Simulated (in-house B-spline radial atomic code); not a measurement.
**Rn⁸³⁺: excited configurations**

How much energy does it take to promote electrons of Rn⁸³⁺ to other shells? Each configuration is solved by itself and compared with the reference.

Method: Dirac-Hartree-Fock, average of configuration, Fermi nucleus, basis-set limit. Code: in-house B-spline radial atomic code version 1.

## 1. The system

```
element       : radon (Z = 86)
charge        : +83
electrons     : 3
configuration : [He] 2s1
Hamiltonian   : Dirac-Coulomb
nucleus       : Fermi, rms radius 5.691 fm
```

Outer shells as boxes (Hund's rule):

[He] 2s1
```
[He] core
2s [↑ ]
```

The boxes draw the filling by Hund's rule, which heavy ions in jj coupling don't follow; these runs average over all states of the configuration.

Settings, as recorded:

```ini
Z = 86
electrons = 3.0
configuration = [He] 2s1
hamiltonian = dirac
method = hf
spin_polarised = False
nucleus = fermi
rms_radius = 5.6915
mass_number = 222
atomic_mass = 222.017576017
speed_of_light = 137.035999084
```

This reference run was done before. Its total energy is -9272.787330 hartree, and its levels are (the highest eight at most):

| orbital | occupation | energy (eV) | <r> (bohr) |
| --- | --- | --- | --- |
| 1s1/2 | 2 | -110748.6 | 0.01497 |
| 2s1/2 | 1 | -27965.6 | 0.05993 |

## 2. Configuration [He] 5f1

Changes to the settings of step 1:

```diff
@@ -2,3 +2,3 @@
 electrons = 3.0
-configuration = [He] 2s1
+configuration = [He] 5f1
 hamiltonian = dirac
```

From the run's result record (rounded, not every field):

```text
status: converged
scf [iteration, energy, orbital gradient]:
  - [1, -8384.23397454, 8.28]
  - [2, -8387.65854357, 0.028]
  - [3, -8387.65855908, 0.014]
  - [4, -8387.65856298, 0.00704]
  - [5, -8387.65856429, 2.69e-05]
  - [6, -8387.65856429, 4.76e-08]
energy [hartree]: {"total": -8387.65856429, "kinetic": 10677.9379873, "nuclear": -19136.3492805, "coulomb": 134.64472561, "exact_exchange": -63.8919966968}
breit [hartree]: {"gaunt": 9.63405, "retardation": -1.219186e-05, "frequency_dependence": 1.249457e-05}
qed [hartree]: {"self_energy": 19.80099, "uehling": -4.724241, "wichmann_kroll": 0.231694}
recoil [hartree]: 0.02072494
total_with_corrections [hartree]: -8362.69535102
orbitals [hartree, bohr; first row names the columns]:
  - ["name", "occ", "eps", "<r>"]
  - ["1s1/2", 2.0, -4087.1598, 0.014965]
  - ["5f5/2", 0.42857, -143.10914, 0.36752]
  - ["5f7/2", 0.57143, -142.1939, 0.37067]
sum_r [bohr^k]: {"-1": 222.5867, "1": 0.3992477, "2": 0.1556042}
energy_minus_base [hartree]: 885.128766
energy_minus_base_with_corrections [hartree]: 882.798131
```

Run time: 0.18 s. Hardware: 1 thread, shared host.

energy_minus_base is the energy less that of the reference run.

## 3. [He] 4p1

Changes to the settings of step 2:

```diff
@@ -2,3 +2,3 @@
 electrons = 3.0
-configuration = [He] 5f1
+configuration = [He] 4p1
 hamiltonian = dirac
```

Results of the run:

```text
status: converged
scf [iteration, energy, orbital gradient]:
  - [1, -8473.94423677, 8.25]
  - [2, -8477.35874448, 0.0275]
  - [3, -8477.35876109, 0.0138]
  - [4, -8477.35876527, 0.00692]
  - [5, -8477.35876668, 2.76e-05]
  - [6, -8477.35876668, 4.43e-08]
energy [hartree]: {"total": -8477.35876668, "kinetic": 10791.3400534, "nuclear": -19343.8363436, "coulomb": 139.177781515, "exact_exchange": -64.0402579903}
breit [hartree]: {"gaunt": 9.798971, "retardation": -0.03625803, "frequency_dependence": -0.01095889}
qed [hartree]: {"self_energy": 19.83297, "uehling": -4.726824, "wichmann_kroll": 0.2318573}
recoil [hartree]: 0.02076938
total_with_corrections [hartree]: -8452.24824266
orbitals [hartree, bohr; first row names the columns]:
  - ["name", "occ", "eps", "<r>"]
  - ["1s1/2", 2.0, -4084.9674, 0.014966]
  - ["4p1/2", 0.33333, -241.60127, 0.24723]
  - ["4p3/2", 0.66667, -227.62893, 0.26346]
sum_r [bohr^k]: {"-1": 224.9994, "1": 0.2879792, "2": 0.07663758}
energy_minus_base [hartree]: 795.428564
energy_minus_base_with_corrections [hartree]: 793.24524
```

Run time: 0.19 s. Hardware: 1 thread, shared host.

Radial density 4πr²n(r) and radial functions P(r) = rR(r):

| r (bohr) | 4πr²n | 1s1/2 | 4p3/2 |
| --- | --- | --- | --- |
| 0.00114 | 15.83 | 2.6559 | 0.0101 |
| 0.00162 | 25.28 | 3.3544 | 0.0193 |
| 0.00230 | 38.90 | 4.1603 | 0.0365 |
| 0.00327 | 57.06 | 5.0379 | 0.0681 |
| 0.00466 | 78.17 | 5.8953 | 0.1253 |
| 0.00662 | 96.65 | 6.5538 | 0.2231 |
| 0.00942 | 103.8 | 6.7896 | 0.3826 |
| 0.0134 | 91.34 | 6.3576 | 0.6175 |
| 0.0191 | 60.51 | 5.1480 | 0.9095 |
| 0.0271 | 27.54 | 3.4133 | 1.1445 |
| 0.0386 | 7.440 | 1.6838 | 1.0757 |
| 0.0549 | 0.8359 | 0.5508 | 0.3874 |
| 0.0782 | 1.028 | 0.0992 | -0.8526 |
| 0.111 | 2.299 | 0.0079 | -1.5443 |
| 0.158 | 0.1018 | 0.0002 | -0.2784 |
| 0.225 | 4.180 | 0.0000 | 1.9374 |
| 0.320 | 3.960 | 0.0000 | 2.0482 |
| 0.456 | 0.3505 | 0.0000 | 0.6376 |
| 0.648 | 0.002142 | 0.0000 | 0.0517 |
| 0.922 | 3.494e-07 | 0.0000 | 0.0007 |

Clear maxima of the radial density (full grid of the record): 0.0094, 0.11, 0.27 bohr.

## 4. Configuration [He] 6f1

Changes to the settings of step 3:

```diff
@@ -2,3 +2,3 @@
 electrons = 3.0
-configuration = [He] 4p1
+configuration = [He] 6f1
 hamiltonian = dirac
```

Results of the run:

```text
status: converged
scf [iteration, energy, orbital gradient]:
  - [1, -8340.65219696, 8.28]
  - [2, -8344.07677113, 0.028]
  - [3, -8344.07678664, 0.014]
  - [4, -8344.07679054, 0.00704]
  - [5, -8344.07679185, 2.69e-05]
  - [6, -8344.07679185, 4.8e-08]
energy [hartree]: {"total": -8344.07679185, "kinetic": 10633.4147023, "nuclear": -19046.1465204, "coulomb": 132.54700379, "exact_exchange": -63.8919775427}
breit [hartree]: {"gaunt": 9.634031, "retardation": -8.725985e-06, "frequency_dependence": 8.93814e-06}
qed [hartree]: {"self_energy": 19.80091, "uehling": -4.724241, "wichmann_kroll": 0.231694}
recoil [hartree]: 0.02061725
total_with_corrections [hartree]: -8319.11377811
orbitals [hartree, bohr; first row names the columns]:
  - ["name", "occ", "eps", "<r>"]
  - ["1s1/2", 2.0, -4088.2087, 0.014965]
  - ["6f5/2", 0.42857, -99.30747, 0.56157]
  - ["6f7/2", 0.57143, -98.777056, 0.56519]
sum_r [bohr^k]: {"-1": 221.5379, "1": 0.5935678, "2": 0.3611611}
energy_minus_base [hartree]: 928.710539
energy_minus_base_with_corrections [hartree]: 926.379704
```

Wall time 0.19 s (1 thread, shared host).

## 5. Run with [He] 4d1

Changes to the settings of step 4:

```diff
@@ -2,3 +2,3 @@
 electrons = 3.0
-configuration = [He] 6f1
+configuration = [He] 4d1
 hamiltonian = dirac
```

Results of the run:

```text
status: converged
scf [iteration, energy, orbital gradient]:
  - [1, -8466.74374725, 8.28]
  - [2, -8470.16707667, 0.028]
  - [3, -8470.16709224, 0.014]
  - [4, -8470.16709616, 0.00704]
  - [5, -8470.16709748, 2.7e-05]
  - [6, -8470.16709748, 4.85e-08]
energy [hartree]: {"total": -8470.16709748, "kinetic": 10766.985633, "nuclear": -19311.9753347, "coulomb": 138.721497292, "exact_exchange": -63.8988930978}
breit [hartree]: {"gaunt": 9.64083, "retardation": -0.001369251, "frequency_dependence": 0.00110331}
qed [hartree]: {"self_energy": 19.80648, "uehling": -4.724218, "wichmann_kroll": 0.2316937}
recoil [hartree]: 0.02092881
total_with_corrections [hartree]: -8445.19164848
orbitals [hartree, bohr; first row names the columns]:
  - ["name", "occ", "eps", "<r>"]
  - ["1s1/2", 2.0, -4085.1249, 0.014965]
  - ["4d3/2", 0.4, -227.33162, 0.24001]
  - ["4d5/2", 0.6, -223.60339, 0.24498]
sum_r [bohr^k]: {"-1": 224.6289, "1": 0.2729226, "2": 0.06838646}
energy_minus_base [hartree]: 802.620233
energy_minus_base_with_corrections [hartree]: 800.301834
```

It took 0.18 s on 1 thread, shared host.

## 6. Configuration [He] 4s1

Changes to the settings of step 5:

```diff
@@ -2,3 +2,3 @@
 electrons = 3.0
-configuration = [He] 4d1
+configuration = [He] 4s1
 hamiltonian = dirac
```

Results of the run:

```text
status: converged
scf [iteration, energy, orbital gradient]:
  - [1, -8484.27426649, 8.43]
  - [2, -8487.68747677, 0.0146]
  - [3, -8487.68748066, 0.0073]
  - [4, -8487.68748164, 0.00366]
  - [5, -8487.68748197, 7.99e-06]
  - [6, -8487.68748197, 1.81e-08]
energy [hartree]: {"total": -8487.68748197, "kinetic": 10827.0091286, "nuclear": -19389.532169, "coulomb": 139.015999871, "exact_exchange": -64.1804414181}
breit [hartree]: {"gaunt": 9.76007, "retardation": -0.0172312, "frequency_dependence": 0.002626357}
qed [hartree]: {"self_energy": 20.00948, "uehling": -4.770564, "wichmann_kroll": 0.2338567}
recoil [hartree]: 0.0209721
total_with_corrections [hartree]: -8462.44827374
orbitals [hartree, bohr; first row names the columns]:
  - ["name", "occ", "eps", "<r>"]
  - ["1s1/2", 2.0, -4085.1184, 0.014966]
  - ["4s1/2", 1.0, -242.61507, 0.25807]
sum_r [bohr^k]: {"-1": 225.5315, "1": 0.2880054, "2": 0.07601728}
energy_minus_base [hartree]: 785.099849
energy_minus_base_with_corrections [hartree]: 783.045209
```

Wall time 0.09 s (1 thread, shared host).

## 7. The excitation energies

| net move | configuration | energy above the reference (eV) | with Breit, QED, recoil (eV) | largest <r> (bohr) |
| --- | --- | --- | --- | --- |
| 2s → 4s | [He] 4s1 | 21363.7 | 21307.7 | 0.258 |
| 2s → 4p | [He] 4p1 | 21644.7 | 21585.3 | 0.263 |
| 2s → 4d | [He] 4d1 | 21840.4 | 21777.3 | 0.245 |
| 2s → 5f | [He] 5f1 | 24085.6 | 24022.2 | 0.371 |
| 2s → 6f | [He] 6f1 | 25271.5 | 25208.1 | 0.565 |

Quantum defects of the promoted electron, δ = n − ζ/√(−2ε) with ζ = 84 and ε its orbital energy in hartree:

| promotion | δ |
| --- | --- |
| 2s → 4s | 0.187 |
| 2s → 4p | 0.103 |
| 2s → 4d | 0.041 |
| 2s → 5f | 0.026 |
| 2s → 6f | 0.031 |

The energies run from 21363.7 eV (2s → 4s) to 25271.5 eV (2s → 6f). Of those tabulated, the defect is largest for 4s (0.19) and least for 5f (0.03); at this charge much of the defect is relativistic. These are averages over configurations, without correlation, not spectroscopic levels.
